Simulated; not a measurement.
# GeH4O2: molecular dynamics

Purpose: to follow the molecule's vibrations and see whether its bonds hold. The start is relaxed first. Runs: 150 steps of 0.5 fs under a Nosé-Hoover thermostat at 300 K; 150 steps of 0.5 fs under a Langevin thermostat at 2000 K. SMILES of the start: [OH][GeH2][OH].

Program: an electronic-structure code. Level of theory: RKS PBE-D4/def2-SVP. These are calculated values, not measurements.

### 1 The structure to begin with

Bond lengths: Ge1–H2 1.550 Å, Ge1–O3 1.770 Å, O3–H4 1.010 Å, Ge1–O5 1.769 Å, O5–H6 1.010 Å, Ge1–H7 1.549 Å. Angles: H2–Ge1–O3 109.4°, H2–Ge1–O5 109.5°, H2–Ge1–H7 109.5°, O3–Ge1–O5 109.5°, O3–Ge1–H7 109.5°, O5–Ge1–H7 109.5°, Ge1–O3–H4 109.5°, Ge1–O5–H6 109.5°.

As a file:

```xyz
7

Ge    0.0000    0.0000    0.0000
H     0.0000    0.0000    1.5500
O     1.6691    0.0000   -0.5894
H     1.9855   -0.9521   -0.7061
O    -0.8337    1.4443   -0.5894
H    -1.7915    1.2136   -0.8118
H    -0.7300   -1.2648   -0.5162
```

### 2 Preparing the start

input.yaml

```yaml
crystal:
  periodic: [false, false, false]
  atoms:
    - { symbol: Ge, position_ang: [0.0, 0.0, 0.0] }
    - { symbol: H, position_ang: [0.0, 0.0, 1.55] }
    - { symbol: O, position_ang: [1.6691, 0.0, -0.5894] }
    - { symbol: H, position_ang: [1.9855, -0.9521, -0.7061] }
    - { symbol: O, position_ang: [-0.8337, 1.4443, -0.5894] }
    - { symbol: H, position_ang: [-1.7915, 1.2136, -0.8118] }
    - { symbol: H, position_ang: [-0.73, -1.2648, -0.5162] }
basis:
  gaussian: { orbitals: def2-SVP }
hamiltonian:
  xc: pbe
  dispersion: d4
relax:
  f_tol: 0.02
  max_steps: 40
```

Started as:

```bash
$ dft run input.yaml --threads 1 --pin off --max-ram 2048MiB --backend cpu --events-out ev --progress --plain --runs-dir out
```

The program printed (excerpt; [...] marks lines left out):

```text
Warning: RAYON_NUM_THREADS=1 ignored (pool sized by the plan → 1); use --threads N
[...]
Functional definition: PBE
[...]
869 factors; their error is unknown
[...]
mean field -60654.70560638 eV, -2229.0193177983 hartree, gradient 5.7e-5 eV, S^2 0.000000; 0 other end points of the search recorded, 0 dependent functions left out
[...]
reference -60654.70563754 eV, -2229.0193189433 hartree; 26, 26 occupied and 54, 54 virtual orbitals, 869 factors
relax step   1: F+E_penalty+E_count = -60654.80075299 eV  Δ(F+E_penalty+E_count) = +0.000e0 eV  max|allowed force component| = 1.539e0 eV/Å  Δτ_max = 0.0000 Å  (24 SCF iters, accepted)
[...]
relax step   3: F+E_penalty+E_count = -60654.92414300 eV  Δ(F+E_penalty+E_count) = -2.063e-2 eV  max|allowed force component| = 3.410e-1 eV/Å  Δτ_max = 0.0575 Å  (25 SCF iters, accepted)
[...]
relax step   5: F+E_penalty+E_count = -60655.00336906 eV  Δ(F+E_penalty+E_count) = -4.376e-2 eV  max|allowed force component| = 3.464e-1 eV/Å  Δτ_max = 0.1999 Å  (29 SCF iters, accepted)
[...]
relax step   7: F+E_penalty+E_count = -60655.04184696 eV  Δ(F+E_penalty+E_count) = -8.784e-3 eV  max|allowed force component| = 8.990e-2 eV/Å  Δτ_max = 0.1251 Å  (28 SCF iters, accepted)
[...]
relax step   8: F+E_penalty+E_count = -60655.04303248 eV  Δ(F+E_penalty+E_count) = -1.186e-3 eV  max|allowed force component| = 3.928e-2 eV/Å  Δτ_max = 0.0289 Å  (24 SCF iters, accepted)
[...]
relax step   9: F+E_penalty+E_count = -60655.04315685 eV  Δ(F+E_penalty+E_count) = -1.244e-4 eV  max|allowed force component| = 8.577e-3 eV/Å  Δτ_max = 0.0145 Å  (24 SCF iters, accepted)
869 factors; their error is unknown
[...]
mean field -60654.94841978 eV, -2229.0282410264 hartree, gradient 4.5e-5 eV, S^2 0.000000; 1 other end points of the search recorded, 0 dependent functions left out
[...]
reference -60654.94845060 eV, -2229.0282421588 hartree; 26, 26 occupied and 54, 54 virtual orbitals, 869 factors
Total energy: -60655.04318767 eV, -2229.0317236819 hartree
Atom 0 at    -0.075564    -0.128338     0.211415 Å, force    -0.001711    -0.004198     0.008577 eV/Å
Atom 1 at     0.014321     0.071247     1.733035 Å, force    -0.000049    -0.000745     0.000825 eV/Å
Atom 2 at     1.630373    -0.147514    -0.357544 Å, force     0.003716     0.000157    -0.002880 eV/Å
Atom 3 at     1.699616    -0.474951    -1.272957 Å, force     0.000879     0.001069    -0.000502 eV/Å
Atom 4 at    -0.963002     1.317499    -0.384209 Å, force    -0.000115     0.003759    -0.004325 eV/Å
Atom 5 at    -1.208480     1.227859    -1.323232 Å, force    -0.001647     0.000457    -0.000698 eV/Å
Atom 6 at    -0.797864    -1.424802    -0.269408 Å, force    -0.001073    -0.000499    -0.000998 eV/Å
Dipole moment:    -0.154856    -0.304865    -0.422974 e Å
```

Run time: 14 s. Hardware: 1 thread of Arm Neoverse V2, shared host; peak memory 0.14 GiB.

Relaxation path:

```csv
step,energy from step 1 (eV),largest force component (eV/Å)
1,0.0000,1.5391
2,-0.1028,0.9248
3,-0.1234,0.3410
4,-0.1589,0.5405
5,-0.2026,0.3464
6,-0.2323,0.2198
7,-0.2411,0.0899
8,-0.2423,0.0393
9,-0.2424,0.0086
```

Step 1 is the start.

After: Bond lengths: Ge1–H2 1.537 Å, Ge1–O3 1.798 Å, O3–H4 0.975 Å, Ge1–O5 1.798 Å, O5–H6 0.975 Å, Ge1–H7 1.560 Å. Angles: H2–Ge1–O3 105.0°, H2–Ge1–O5 104.6°, H2–Ge1–H7 116.1°, O3–Ge1–O5 111.8°, O3–Ge1–H7 109.4°, O5–Ge1–H7 109.7°, Ge1–O3–H4 111.6°, Ge1–O5–H6 111.7°.

### 3 Run 1

150 steps of 0.5 fs under a Nosé-Hoover thermostat at 300 K, from the relaxed start. H is given a mass of 3.016 u.

input.yaml

```yaml
crystal:
  periodic: [false, false, false]
  atoms:
    - { symbol: Ge, position_ang: [-0.075564, -0.128338, 0.211415] }
    - { symbol: H, position_ang: [0.014321, 0.071247, 1.733035] }
    - { symbol: O, position_ang: [1.630373, -0.147514, -0.357544] }
    - { symbol: H, position_ang: [1.699616, -0.474951, -1.272957] }
    - { symbol: O, position_ang: [-0.963002, 1.317499, -0.384209] }
    - { symbol: H, position_ang: [-1.20848, 1.227859, -1.323232] }
    - { symbol: H, position_ang: [-0.797864, -1.424802, -0.269408] }
basis:
  gaussian: { orbitals: def2-SVP }
hamiltonian:
  xc: pbe
  dispersion: d4
md:
  timestep: 0.5
  n_steps: 150
  ensemble: nvt_nose_hoover
  temperature: 300.0
  initial_velocities: maxwell_boltzmann
  seed: 118786
  nose_hoover: { tau: 300.0, chain_length: 5 }
  masses: [{ species: H, mass: 3.016 }]
```

Started as:

```bash
$ dft run input.yaml --threads 1 --pin off --max-ram 2048MiB --backend cpu --events-out ev --progress --plain --runs-dir out
```

The program printed (excerpt; [...] marks lines left out):

```text
Warning: RAYON_NUM_THREADS=1 ignored (pool sized by the plan → 1); use --threads N
[...]
[... 1 set-up line as earlier in the session ...]
[...]
869 factors; their error is unknown
[...]
mean field -60654.94840122 eV, -2229.0282403443 hartree, gradient 7.3e-5 eV, S^2 0.000000; 0 other end points of the search recorded, 0 dependent functions left out
[...]
reference -60654.94843194 eV, -2229.0282414730 hartree; 26, 26 occupied and 54, 54 virtual orbitals, 869 factors
md step     0: t =     0.00 fs  T =   300.0 K  F+E_penalty+E_count = -60655.04313829 eV  E_kin = 0.193890 eV  conserved = -60654.84924829 eV  (24 SCF iters)
[...]
md step    19: t =     9.50 fs  T =   165.2 K  F+E_penalty+E_count = -60654.95582355 eV  E_kin = 0.106770 eV  conserved = -60654.84907487 eV  (26 SCF iters)
[...]
md step    38: t =    19.00 fs  T =    58.6 K  F+E_penalty+E_count = -60654.88677514 eV  E_kin = 0.037898 eV  conserved = -60654.84897855 eV  (22 SCF iters)
[...]
md step    57: t =    28.50 fs  T =   121.7 K  F+E_penalty+E_count = -60654.92759064 eV  E_kin = 0.078643 eV  conserved = -60654.84919120 eV  (26 SCF iters)
[...]
md step    74: t =    37.00 fs  T =   138.1 K  F+E_penalty+E_count = -60654.93796743 eV  E_kin = 0.089276 eV  conserved = -60654.84914124 eV  (25 SCF iters)
md step    75: t =    37.50 fs  T =   147.1 K  F+E_penalty+E_count = -60654.94377518 eV  E_kin = 0.095100 eV  conserved = -60654.84914590 eV  (26 SCF iters)
```

### 4 More of the same log: dynamics from the start

The log, continued (excerpt; [...] marks lines left out):

```text
md step    76: t =    38.00 fs  T =   154.9 K  F+E_penalty+E_count = -60654.94876895 eV  E_kin = 0.100122 eV  conserved = -60654.84914056 eV  (26 SCF iters)
[...]
md step    94: t =    47.00 fs  T =   165.5 K  F+E_penalty+E_count = -60654.95494268 eV  E_kin = 0.106971 eV  conserved = -60654.84899797 eV  (25 SCF iters)
[...]
md step   112: t =    56.00 fs  T =   164.9 K  F+E_penalty+E_count = -60654.95397942 eV  E_kin = 0.106561 eV  conserved = -60654.84908553 eV  (26 SCF iters)
[...]
md step   130: t =    65.00 fs  T =   137.4 K  F+E_penalty+E_count = -60654.93579399 eV  E_kin = 0.088785 eV  conserved = -60654.84914613 eV  (26 SCF iters)
[...]
md step   148: t =    74.00 fs  T =   146.0 K  F+E_penalty+E_count = -60654.94065890 eV  E_kin = 0.094388 eV  conserved = -60654.84907814 eV  (25 SCF iters)
[...]
md step   149: t =    74.50 fs  T =   148.2 K  F+E_penalty+E_count = -60654.94202109 eV  E_kin = 0.095804 eV  conserved = -60654.84906530 eV  (26 SCF iters)
[...]
md step   150: t =    75.00 fs  T =   151.1 K  F+E_penalty+E_count = -60654.94381883 eV  E_kin = 0.097655 eV  conserved = -60654.84905377 eV  (26 SCF iters)
Total energy: -60654.94384952 eV, -2229.0280730723 hartree
Atom 0 at    -0.072535    -0.122594     0.220839 Å, force    -0.584981    -0.486258    -1.309550 eV/Å
Atom 1 at     0.145671    -0.019708     1.694902 Å, force    -0.111011     0.202226     0.819399 eV/Å
Atom 2 at     1.634280    -0.173505    -0.349295 Å, force    -0.026581    -0.003978    -0.034176 eV/Å
Atom 3 at     1.749962    -0.340830    -1.301977 Å, force    -0.107500    -0.003621    -0.012271 eV/Å
Atom 4 at    -1.000698     1.302572    -0.405267 Å, force     0.256057    -0.057005    -0.482080 eV/Å
Atom 5 at    -1.130674     1.197668    -1.382679 Å, force     0.037600     0.070493     0.759190 eV/Å
Atom 6 at    -0.951056    -1.359054    -0.301800 Å, force     0.536415     0.278142     0.259488 eV/Å
Dipole moment:    -0.073295    -0.233999    -0.403079 e Å
```

Run time: 3.6 min. Hardware: 1 thread of Arm Neoverse V2, shared host; peak memory 0.14 GiB.

### 5 What the atoms did

One step in 8; energies are changes from step 0:

```csv
time (fs),T (K),potential energy change (meV/atom),conserved energy change (meV/atom)
0.0,300,0.0,0.00
4.0,224,7.0,0.03
8.0,177,11.3,0.02
12.0,159,13.1,0.02
16.0,122,16.5,0.02
20.0,56,22.6,0.03
24.0,91,19.4,0.02
28.0,122,16.5,0.01
32.0,77,20.6,0.04
36.0,117,17.0,0.02
40.0,178,11.4,0.02
44.0,193,10.0,0.01
48.0,169,12.3,0.03
52.0,211,8.4,0.01
56.0,165,12.7,0.02
60.0,106,18.2,0.03
64.0,119,17.1,0.03
68.0,151,14.1,0.02
72.0,139,15.3,0.02
75.0,151,14.2,0.03
```

time (fs), T (K) and a bar:
```
      0.0        300 ##############################
      3.5        236 ######################
      6.5        189 ################
     10.0        162 #############
     13.0        160 #############
     16.5        109 ######
     19.5         56 
     23.0         82 ###
     26.0        108 ######
     29.5        114 #######
     32.5         73 ##
     36.0        117 ########
     39.0        167 ##############
     42.5        198 #################
     45.5        176 ###############
     49.0        181 ###############
     52.0        211 ###################
     55.5        171 ##############
     58.5        131 #########
     62.0         93 #####
     65.0        137 ##########
     68.5        148 ###########
     71.5        138 ##########
     75.0        151 ############
```

[end of part 1 of 2]
